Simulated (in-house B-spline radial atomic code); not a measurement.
# Fl⁷⁷⁺: symmetry-violating constants of one valence electron

How strongly does Fl⁷⁷⁺ (core [Ar] 3d10 4s2 4p6) respond to a weak charge, an electron EDM and a larger nucleus? Each constant is a sum over states, at Dirac-Hartree-Fock, with RPA, and on Brueckner orbitals.

Program: an in-house B-spline radial atomic code, version 1. Level of theory: Dirac-Hartree-Fock, RPA and Brueckner orbitals, sums over states, B-spline basis. These are calculated values, not measurements, unless marked.

## Step 1: The system

```
element     : flerovium (Z = 114)
charge      : +77
closed core : [Ar] 3d10 4s2 4p6
nucleus     : mass number 290, rms radius 6.104 fm
note        : configuration taken from the isoelectronic series
```

## Step 2: The run and its levels

The run's settings:

```ini
basis_form = 2
Z = 114
core_configuration = [Ar] 3d10 4s2 4p6
rms_radius = 6.103572572549927
mass_number = 290
speed_of_light = 137.035999084
box_radius = 0.897
lmax = 6
intervals = 52
virtual_cutoff = 25992.0
```

Command:

```
python run_mb.py task.json out
```

task.json holds these settings.

From the run's result record (rounded, not every field):

```text
status: converged
levels_used [hartree]:
  5s1/2: [-166.7662, -166.8345]
  6s1/2: [-108.2599, -108.2899]
  7s1/2: [-61.49131, -61.51997]
  5p1/2: [-162.6325, -162.7077]
  6p1/2: [-105.9682, -106.0024]
  7p1/2: [-60.1196, -60.15272]
  5p3/2: [-145.2933, -145.3441]
  6p3/2: [-95.01094, -95.0385]
  7p3/2: [-46.77122, -46.8013]
  4d3/2: [-227.865, -227.9873]
  5d3/2: [-139.2269, -139.2907]
  6d3/2: [-91.70942, -91.74616]
  4d5/2: [-221.2084, -221.3189]
  5d5/2: [-136.0744, -136.1356]
  6d5/2: [-89.49629, -89.53183]
lowest_core_excitation [hartree]: 11.5665
```

It took 17 s on 1 thread of Arm Neoverse V2, shared host; peak memory 0.22 GiB.

States that the finite box pushes up (6d5/2, 7p1/2, 7p3/2, 7s1/2) are left out of the tables; the next lower states can be squeezed a little too.

Valence levels (eV):

```
state       DHF  Brueckner   shift
5s1/2  -4537.94   -4539.80   -1.86
6s1/2  -2945.90   -2946.72  -0.816
5p1/2  -4425.46   -4427.50   -2.05
6p1/2  -2883.54   -2884.47  -0.929
5p3/2  -3953.63   -3955.01   -1.38
6p3/2  -2585.38   -2586.13  -0.750
4d3/2  -6200.52   -6203.85   -3.33
5d3/2  -3788.56   -3790.29   -1.74
6d3/2  -2495.54   -2496.54  -1.000
```

## Step 3: Parity-violating amplitudes

In the record:

```text
pnc:
  - ["6s1/2", "5s1/2", 0.20733, 0.19697, 0.19728]
  - ["4d3/2", "5s1/2", 0.59116, 0.5763, 0.57764]
  - ["6p1/2", "5p1/2", 0.16482, 0.15256, 0.15323]
  - ["5p3/2", "5p1/2", 1.7689, 1.6607, 1.6657]
  - ["7s1/2", "5s1/2", 0.26779, 0.26549, 0.26658]
```

Size of E1 per unit weak charge (10⁻¹¹ e bohr):

```
pair of states     DHF     RPA  Brueckner + RPA
 6s1/2 – 5s1/2  0.2073  0.1970           0.1973
 4d3/2 – 5s1/2  0.5912  0.5763           0.5776
 6p1/2 – 5p1/2  0.1648  0.1526           0.1532
 5p3/2 – 5p1/2   1.769   1.661            1.666
```

## Step 4: Electron EDM and scalar-pseudoscalar coupling

From the result record:

```text
edm:
  - ["5s1/2", 2285.9, 2127.4, 2133.9, -21.024, -19.552, -19.612]
  - ["6s1/2", 3592.0, 3536.8, 3546.4, -33.067, -32.546, -32.634]
  - ["5p1/2", -2347.6, -2192.9, -2199.5, 21.593, 20.155, 20.216]
  - ["6p1/2", -3637.3, -3584.8, -3594.4, 33.486, 32.99, 33.078]
```

Enhancement factor of the electron EDM:

```
state    DHF    RPA  Brueckner + RPA
5s1/2   2286   2127             2134
6s1/2   3592   3537             3546
5p1/2  -2348  -2193            -2200
6p1/2  -3637  -3585            -3594
```

## Step 5: Field shifts

The record's fields for this part:

```text
field_shift [state, GHz/fm^2 (three levels)]:
  - ["5s1/2", 61720.0, 60461.0, 60548.0]
  - ["6s1/2", 36202.0, 35371.0, 35399.0]
  - ["5p1/2", 16368.0, 13345.0, 13376.0]
  - ["6p1/2", 9774.9, 7985.3, 7996.4]
  - ["5p3/2", 0.15474, -1933.2, -1936.0]
  - ["6p3/2", 0.10769, -1293.2, -1294.2]
  - ["4d3/2", 0.0069376, -4619.6, -4625.7]
  - ["5d3/2", 0.0036643, -1811.2, -1814.1]
  - ["4d5/2", 7.4622e-07, -4096.9, -4103.4]
  - ["5d5/2", 4.9245e-07, -1626.2, -1628.1]
```

Field-shift constants (GHz/fm²):

```
state       DHF    RPA  Brueckner + RPA
5s1/2     61720  60461            60548
6s1/2     36202  35371            35399
5p1/2     16368  13345            13376
6p1/2      9775   7985             7996
5p3/2    0.1547  -1933            -1936
6p3/2    0.1077  -1293            -1294
4d3/2  0.006938  -4620            -4626
5d3/2  0.003664  -1811            -1814
```

## Step 6: Outcome

| quantity | value |
| --- | --- |
| E1 (6s1/2 – 5s1/2) per unit weak charge | 0.1973 × 10⁻¹¹ e bohr |
| EDM enhancement, 5s1/2 | 2134 |
| atomic EDM per C_SP and nucleon, 5s1/2 | -19.61 × 10⁻²⁰ e cm |
| field shift, 5s1/2 | 60548 GHz/fm² |

In words: For 6s1/2 – 5s1/2 core polarisation (RPA) moves the amplitude by -5.0 % and the Brueckner orbitals by a further +0.16 %. The EDM enhancement of 5s1/2 is 2134, so in that state the EDM exceeds the electron's own. It is not the lowest valence state computed (4d3/2). These effects come from s and p1/2 electrons at the nucleus and grow steeply with Z. 5p3/2 has no density at the nucleus, so its DHF field shift is near zero; the RPA value, -1933 GHz/fm², comes from the core's response and has the opposite sign to that of the s states. Breit, QED, the neutron skin and higher orders are left out.
